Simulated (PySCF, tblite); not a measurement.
**C₅H₁₄GeSi₂: geometry, infrared bands and NMR shifts**

What infrared bands and NMR shifts should C₅H₁₄GeSi₂ (`C[C@@H]1C=C[Si@@H]([SiH2][GeH3])C1`) show?

Programs: tblite 0.8.0 and PySCF 2.14.0, with density-fitted response routines of our own. Each step states its level of theory. These are calculated values for one molecule in the gas phase, unless marked as measured. Atoms count from 0, in the outputs and in this text.

### Step 1. The molecule as given

22 atoms, charge 0, multiplicity 1; geometry from: force field or distance geometry start.

Bonds of the start (Å): C0–C1 1.54, C1–C2 1.52, C2–C3 1.33, C3–Si4 1.80, Si4–Si5 2.24, Si5–Ge6 2.32, Si4–C7 1.87, C7–C1 1.53, C0–H8 1.11, C0–H9 1.11, C0–H10 1.11, C1–H11 1.10, C2–H12 1.09, C3–H13 1.09, Si4–H14 1.46, Si5–H15 1.46, Si5–H16 1.47, Ge6–H17 1.55, Ge6–H18 1.54, Ge6–H19 1.56, C7–H20 1.12, C7–H21 1.11.

### Step 2. Relaxing the molecule with GFN2-xTB

Job settings and geometry (Å):

```
{"job": {"kind": "relax", "xc": "GFN2-xTB", "basis": "xTB"}, "charge": 0, "multiplicity": 1}
C      2.914100     0.408700    -0.173300
C      1.382900     0.332900    -0.007900
C      1.044000    -0.249000     1.358700
C      0.061100    -1.141500     1.393000
Si    -0.584400    -1.523700    -0.241400
Si    -2.594500    -0.585300    -0.520200
Ge    -2.433200     1.663300     0.009300
C      0.738900    -0.526200    -1.097400
H      3.154700     0.828400    -1.170200
H      3.338100     1.075700     0.607200
H      3.363100    -0.597700    -0.083200
H      0.965600     1.354500    -0.047200
H      1.488800     0.126800     2.276800
H     -0.309800    -1.576300     2.322500
H     -0.534300    -2.944400    -0.578300
H     -3.020900    -0.730200    -1.903900
H     -3.558000    -1.233400     0.377900
H     -3.831400     2.316400    -0.107900
H     -1.442000     2.346500    -0.955900
H     -1.899100     1.803000     1.469000
H      0.289900     0.111500    -1.894800
H      1.455900    -1.240600    -1.550900
```

Command:

```console
> OMP_NUM_THREADS=1 python probes_run.py task.json out
```

The driver reads the jobs from task.json and runs them one after another.

Standard output:

```text
step      E/eV     max force
  0    -630.31274    2.131
  1    -630.45678    0.729
  2    -630.53531    0.607
  3    -630.62125    0.520
  4    -630.66458    0.446
  5    -630.70143    0.463
  6    -630.72479    0.388
  7    -630.74358    0.351
  8    -630.75768    0.295
  9    -630.76769    0.193
 10    -630.77320    0.168
 11    -630.77690    0.155
 12    -630.78042    0.134
 13    -630.78373    0.168
 14    -630.78666    0.192
 15    -630.78876    0.133
 16    -630.79004    0.084
 17    -630.79081    0.066
 18    -630.79140    0.073
 19    -630.79195    0.060
 20    -630.79246    0.053
 21    -630.79291    0.052
 22    -630.79332    0.059
 23    -630.79372    0.055
 24    -630.79408    0.044
 25    -630.79442    0.051
 26    -630.79476    0.055
 27    -630.79508    0.058
 28    -630.79537    0.046
 29    -630.79559    0.036
 30    -630.79576    0.034
 31    -630.79592    0.035
 32    -630.79614    0.047
 33    -630.79649    0.052
 34    -630.79695    0.060
 35    -630.79739    0.048
 36    -630.79771    0.047
 37    -630.79793    0.041
 38    -630.79816    0.039
 39    -630.79845    0.050
 40    -630.79880    0.045
 41    -630.79917    0.039
 42    -630.79957    0.037
 43    -630.80000    0.058
 44    -630.80047    0.063
 45    -630.80093    0.046
 46    -630.80139    0.046
 47    -630.80188    0.066
 48    -630.80237    0.071
 49    -630.80274    0.049
 50    -630.80296    0.031
 51    -630.80313    0.035
 52    -630.80337    0.051
 53    -630.80369    0.059
 54    -630.80404    0.047
 55    -630.80428    0.027
 56    -630.80445    0.028
 57    -630.80461    0.040
 58    -630.80479    0.039
 59    -630.80494    0.028
 60    -630.80503    0.021
 61    -630.80509    0.016
 62    -630.80516    0.020
 63    -630.80523    0.022
 64    -630.80530    0.018
 65    -630.80537    0.020
 66    -630.80544    0.018
 67    -630.80552    0.028
 68    -630.80562    0.030
 69    -630.80570    0.022
 70    -630.80577    0.027
 71    -630.80584    0.024
 72    -630.80595    0.026
 73    -630.80606    0.026
 74    -630.80616    0.025
 75    -630.80623    0.020
 76    -630.80629    0.018
 77    -630.80636    0.022
 78    -630.80643    0.020
 79    -630.80650    0.017
 80    -630.80657    0.018
 81    -630.80667    0.026
 82    -630.80678    0.024
 83    -630.80686    0.019
 84    -630.80691    0.017
 85    -630.80696    0.017
 86    -630.80702    0.025
 87    -630.80711    0.026
 88    -630.80720    0.019
 89    -630.80727    0.019
 90    -630.80735    0.018
 91    -630.80746    0.025
 92    -630.80765    0.034
 93    -630.80788    0.033
 94    -630.80810    0.033
 95    -630.80831    0.035
 96    -630.80853    0.051
 97    -630.80880    0.053
 98    -630.80905    0.040
 99    -630.80921    0.028
100    -630.80932    0.025
101    -630.80943    0.025
102    -630.80954    0.020
103    -630.80962    0.016
104    -630.80966    0.016
105    -630.80969    0.017
106    -630.80972    0.012
107    -630.80975    0.010
```

Relaxation path: (not every step is listed)

```csv
step,energy from step 0 (eV),largest force (eV/Å)
0,0.0000,2.1308
1,-0.1440,0.7288
2,-0.2226,0.6073
3,-0.3085,0.5196
4,-0.3518,0.4456
5,-0.3887,0.4632
6,-0.4121,0.3883
7,-0.4308,0.3514
8,-0.4449,0.2950
17,-0.4781,0.0664
26,-0.4820,0.0548
35,-0.4846,0.0479
44,-0.4877,0.0630
53,-0.4909,0.0590
62,-0.4924,0.0200
71,-0.4931,0.0239
80,-0.4938,0.0182
89,-0.4945,0.0185
98,-0.4963,0.0404
102,-0.4968,0.0198
103,-0.4969,0.0164
104,-0.4969,0.0164
105,-0.4970,0.0166
106,-0.4970,0.0122
107,-0.4970,0.0095
```

Close pairs (by a distance rule), those that changed most:

```csv
bond,before (Å),after (Å),change (Å)
Si4–Si5,2.236,2.324,+0.088
C3–Si4,1.798,1.882,+0.083
Ge6–H19,1.561,1.504,-0.057
Si4–C7,1.865,1.913,+0.048
Ge6–H17,1.548,1.504,-0.044
Ge6–H18,1.543,1.505,-0.038
Si5–Ge6,2.316,2.344,+0.028
C7–H20,1.115,1.089,-0.026
```

The end geometry stands in the next job.

### Step 3. Vibrational analysis with GFN2-xTB

Job settings and geometry (Å):

```
{"job": {"kind": "ir", "xc": "GFN2-xTB", "basis": "xTB"}, "charge": 0, "multiplicity": 1}
C      2.813540     0.583515    -0.149023
C      1.333537     0.258195     0.039112
C      1.064658    -0.383532     1.369469
C      0.152582    -1.346718     1.438520
Si    -0.616398    -1.662748    -0.249627
Si    -2.654551    -0.578528    -0.517172
Ge    -2.406420     1.709016    -0.070155
C      0.791879    -0.658781    -1.066605
H      2.980779     1.049102    -1.118165
H      3.159933     1.266333     0.624348
H      3.408508    -0.326856    -0.096345
H      0.769960     1.205002     0.016575
H      1.615929    -0.012244     2.223782
H     -0.104041    -1.821608     2.372660
H     -0.568853    -3.084416    -0.633528
H     -3.185513    -0.708422    -1.881592
H     -3.712994    -1.105324     0.354037
H     -3.648108     2.554345    -0.000213
H     -1.566741     2.455654    -1.070759
H     -1.719601     2.030924     1.228197
H      0.492296    -0.076491    -1.936989
H      1.589209    -1.327033    -1.394537
```

Standard output:

```text
mode    cm-1     km/mol
  1      20.2      0.32
  2      45.1      0.22
  3      73.6      0.30
  4      95.7      0.50
  5     113.3      0.07
  6     152.5      3.71
  7     218.8      0.36
  8     273.0      8.87
  9     314.0     42.02
 10     327.4      3.79
 11     332.9     20.19
 12     371.2     17.58
 13     388.0      1.29
 14     396.5      4.47
 15     460.3      4.98
 16     467.9     13.67
 17     555.1     36.88
 18     559.9     25.25
 19     579.6    500.23
 20     603.7    195.79
 21     633.0    128.94
 22     740.0      3.02
 23     759.5     39.73
 24     767.0     62.84
 25     795.2    503.60
 26     807.9    100.15
 27     842.0    201.35
 28     869.2      5.57
 29     899.8    127.35
 30     901.3    142.00
 31     913.4      0.36
 32     970.4      7.39
 33    1015.2     15.61
 34    1090.8      4.27
 35    1095.5      8.10
 36    1144.2      0.73
 37    1177.8      9.73
 38    1233.2      0.81
 39    1276.3      2.02
 40    1296.1      3.04
 41    1316.9      1.12
 42    1409.9      1.09
 43    1485.1      3.64
 44    1502.9      2.15
 45    1504.0      1.21
 46    1639.8     24.46
 47    1902.2    226.54
 48    1992.3    513.84
 49    1996.9    486.74
 50    2146.2    390.87
 51    2180.5    369.22
 52    2190.7    317.48
 53    2840.0     50.60
 54    2976.3     44.31
 55    2995.8     22.71
 56    3021.2     39.94
 57    3024.0     26.01
 58    3031.8     28.78
 59    3041.4     61.35
 60    3076.7     52.02
```

The strongest bands and the atoms that carry them (share of the mass-weighted mode):

```csv
cm⁻¹,km/mol,atoms
580,500.2,"H14 56 %, H16 11 %"
795,503.6,"H15 34 %, H16 33 %"
1902,226.5,"H18 36 %, H17 33 %, H19 30 %"
1992,513.8,"H18 52 %, H17 46 %"
1997,486.7,"H19 68 %, H17 20 %, H18 11 %"
2146,390.9,H14 97 %
2180,369.2,H15 95 %
2191,317.5,H16 96 %
```

### Step 4. NMR shieldings: PBE0/pcSseg-1

Settings changed since step 3:

```diff
@@ -1,2 +1,2 @@
-{"job": {"kind": "ir", "xc": "GFN2-xTB", "basis": "xTB"}, "charge": 0, "multiplicity": 1}
+{"job": {"kind": "nmr", "xc": "PBE0", "basis": "pcSseg-1"}, "charge": 0, "multiplicity": 1}
 C      2.813540     0.583515    -0.149023
```

Level: GIAO PBE0/pcSseg-1 NMR shielding, non-relativistic, gas phase.

Standard output:

```text
coarse grid: 80752 points
cycle   1  E = -2853.8300179378  dE =  3.969e-03  |g| = 9.254e-01  |ddm| = 4.281e+00
cycle   2  E = -2853.7953529917  dE =  3.466e-02  |g| = 9.404e-01  |ddm| = 1.168e+00
cycle   3  E = -2853.9141905932  dE = -1.188e-01  |g| = 9.935e-02  |ddm| = 8.096e-01
cycle   4  E = -2853.9162928906  dE = -2.102e-03  |g| = 3.990e-02  |ddm| = 1.522e-01
cycle   5  E = -2853.9166444120  dE = -3.515e-04  |g| = 5.667e-03  |ddm| = 4.421e-02
cycle   6  E = -2853.9166504273  dE = -6.015e-06  |g| = 1.627e-03  |ddm| = 7.757e-03
final grid: 168144 points
cycle   7  E = -2853.9166401791  dE =  4.527e-07  |g| = 2.246e-03  |ddm| = 5.160e-03
cycle   8  E = -2853.9166381258  dE =  2.053e-06  |g| = 3.645e-03  |ddm| = 5.489e-03
cycle   9  E = -2853.9166414239  dE = -3.298e-06  |g| = 3.752e-04  |ddm| = 3.316e-03
cycle  10  E = -2853.9166414645  dE = -4.053e-08  |g| = 4.842e-05  |ddm| = 4.940e-04
cycle  11  E = -2853.9166414648  dE = -3.215e-10  |g| = 5.505e-06  |ddm| = 4.135e-05
converged SCF energy = -2853.9166414648

GIAO shielding tensors (ppm)
atom      isotropic    diamagn.    paramagn.     s11        s22        s33       span
  0 C      161.699     246.057     -84.358    144.950    153.379    186.768     41.818
  1 C      140.820     249.152    -108.332    123.283    142.506    156.670     33.387
  2 C       17.412     257.176    -239.764    -99.155     21.460    129.932    229.087
  3 C       55.699     261.012    -205.313    -49.850     55.290    161.656    211.506
  4 Si     376.222     880.755    -504.533    317.648    388.205    422.813    105.165
  5 Si     471.921     880.590    -408.669    465.062    469.363    481.338     16.276
  6 Ge    1709.314    2759.129   -1049.815   1670.847   1707.004   1750.090     79.243
  7 C      165.292     253.539     -88.246    139.772    163.106    192.999     53.226
  8 H       30.362      29.648       0.714     25.800     28.592     36.694     10.894
  9 H       30.157      29.537       0.620     25.510     27.467     37.493     11.984
 10 H       30.902      30.108       0.795     27.123     28.984     36.601      9.479
 11 H       28.949      34.785      -5.836     23.419     29.135     34.294     10.875
 12 H       24.750      33.137      -8.387     23.438     24.259     26.554      3.117
 13 H       25.646      31.586      -5.940     24.406     25.961     26.571      2.165
 14 H       26.660      29.100      -2.440     23.014     24.105     32.861      9.847
 15 H       28.230      28.468      -0.239     24.459     25.424     34.807     10.348
 16 H       28.255      28.418      -0.163     24.074     25.577     35.115     11.041
 17 H       28.449      29.126      -0.677     21.409     22.119     41.820     20.412
 18 H       28.643      31.216      -2.573     21.488     24.615     39.827     18.339
 19 H       28.708      31.339      -2.631     21.234     25.190     39.701     18.467
 20 H       30.442      33.421      -2.979     26.890     29.102     35.334      8.445
 21 H       30.992      32.835      -1.843     25.199     29.966     37.810     12.612
```

Run time: 2.2 min. Hardware: 1 thread of Arm Neoverse N1, shared host; peak memory 1.1 GiB.

The references, computed at this level on geometries of the same kind, shield at (ppm): 1H TMS 31.72, 13C TMS 186.9, 29Si TMS 349.2, 73Ge GeMe4 1331. Their shielding less the atom's gives the shift. The references are single molecules in the gas phase. Atoms listed in one row are averaged.

```csv
atoms,environment,σ (ppm),δ (ppm)
C2,alkene CH,17.4,169.5
C3,alkene CH,55.7,131.2
C1,allylic sp3 CH,140.8,46.1
C0,methyl carbon,161.7,25.2
C7,sp3 CH2 bonded to Si,165.3,21.6
H12,hydrogen on an alkene CH,24.75,6.97
H13,hydrogen on an alkene CH,25.65,6.07
H14,"hydrogen on a silicon bonded to 2 C, Si, in a 5-membered ring",26.66,5.06
H15,"hydrogen on a silicon bonded to Ge, Si",28.23,3.49
H16,"hydrogen on a silicon bonded to Ge, Si",28.26,3.46
"H17, H18, H19",hydrogen on a germanium bonded to Si,28.60,3.12
H11,hydrogen on an allylic sp3 CH,28.95,2.77
H20,hydrogen on an sp3 CH2 bonded to Si,30.44,1.27
"H8, H9, H10",hydrogen on a methyl carbon,30.47,1.24
H21,hydrogen on an sp3 CH2 bonded to Si,30.99,0.73
Si4,"silicon bonded to 2 C, Si, H, in a 5-membered ring",376.2,-27.1
Si5,"silicon bonded to Ge, Si, 2 H",471.9,-122.8
Ge6,"germanium bonded to Si, 3 H",1709,-378
```

The run also stored atomic charges by several schemes (e):

```csv
atoms,Mulliken,IAO,Hirshfeld,ESP fit
C0,-0.20,-0.42,-0.12,-0.58
C1,-0.36,-0.10,-0.02,0.52
C2,-0.06,-0.12,-0.03,-0.27
C3,-0.38,-0.44,-0.15,-0.35
Si4,0.54,0.61,0.27,0.38
Si5,0.22,0.15,0.15,0.04
Ge6,-0.19,0.18,0.19,0.15
C7,-0.47,-0.52,-0.16,-0.44
```

Mayer bond orders: C0–C1 1.05, C1–C2 1.00, C2–C3 1.90, C3–Si4 0.89, Si4–Si5 0.90, Si5–Ge6 0.88, Si4–C7 0.89, C7–C1 1.01.

Ring of atoms C1, C2, C3, Si4, C7: NICS(0) -2.9, NICS(1) -3.7, NICS(1)zz -4.6 ppm (means of both faces).

The fields below are evaluated on a grid from the run's orbitals.

Frontier orbitals at PBE0/pcSseg-1, with the share of their density that lies nearest to each atom:

```csv
orbital,energy (eV),lies on
HOMO,-7.29,"C2, C3 about 25 % each; Si5 10 %; Si4 7 %"
LUMO,-0.41,"C2, C3 about 20 % each; Si4, Si5 about 10 % each; H15 8 %"
```

ELF in a plane through or near 5 of the atoms.

Ten even steps from '0' (0.00) to '9' (1.00):
```
0000000000000000000000000000
0000000000000000000000000000
0000000000000000000000000000
0000000000000000010000000000
0000000000000001575102540000
0000000000000004998448997000
0000003431059701882128996000
0000015654289910342414652000
0000025177679810142234100000
0000499958336300158986100000
0000899952587422461202200000
0000399700134722894533410000
0000001000013376394037730000
0000000000002144176346520000
0000000000002788731111100000
0000000000004999930000000000
0000000000003999820000000000
0000000000000243100000000000
0000000000000000000000000000
0000000000000000000000000000
```
The map spans 12.8 Å across and 11.4 Å up, centred on the molecule. Atoms in the plane (x, y in Å): C0 (-2.7, 0.8), C1 (-1.3, 0.4), Si4 (0.5, -1.7), Si5 (2.6, -0.8), H10 (-3.4, -0.1).

On the surface of density 0.002 e/bohr³ the electrostatic potential runs from -0.48 V near C3 to 0.85 V near Si4.

### Step 5. Summary of results

| quantity | value |
| --- | --- |
| strongest single infrared mode (GFN2-xTB) | 1992 cm⁻¹, 514 km/mol |
| zero-point energy (GFN2-xTB) | 101.3 kcal/mol |
| 13C shifts against TMS (PBE0/pcSseg-1) | 169.5, 131.2, 46.1, 25.2, 21.6 ppm |
| 1H shifts against TMS (PBE0/pcSseg-1, means over atoms taken as alike) | 6.97, 6.07, 5.06, 3.49, 3.46, 3.12, 2.77, 1.27, 1.24, 0.73 ppm |
| 29Si shifts against TMS (PBE0/pcSseg-1) | -27.1, -122.8 ppm |
| 73Ge shifts against GeMe4 (PBE0/pcSseg-1) | -378 ppm |
| surface potential, least and greatest | -0.48 V and 0.85 V |

What this shows: Relaxing lowered the energy by 0.497 eV in 107 steps; the close pair that moved most is Si4–Si5, from 2.236 to 2.324 Å. No mode is imaginary among the 60: a minimum at this level. The strongest single mode, at 1992 cm⁻¹, moves mainly H18 and H17. Unscaled tight-binding wavenumbers are off by several per cent, some by more. Its intensities can rank the bands wrongly. At PBE0/pcSseg-1: The largest span, 229 ppm, is at C2, where the paramagnetic term is -240 ppm. By nearest atom (PBE0/pcSseg-1), the HOMO sits on C2, C3 about 25 % each; Si5 10 % and the LUMO on C2, C3 about 20 % each; Si4, Si5 about 10 % each. Spin-orbit coupling is left out, which matters for shieldings and couplings at and beside the heavy atoms.
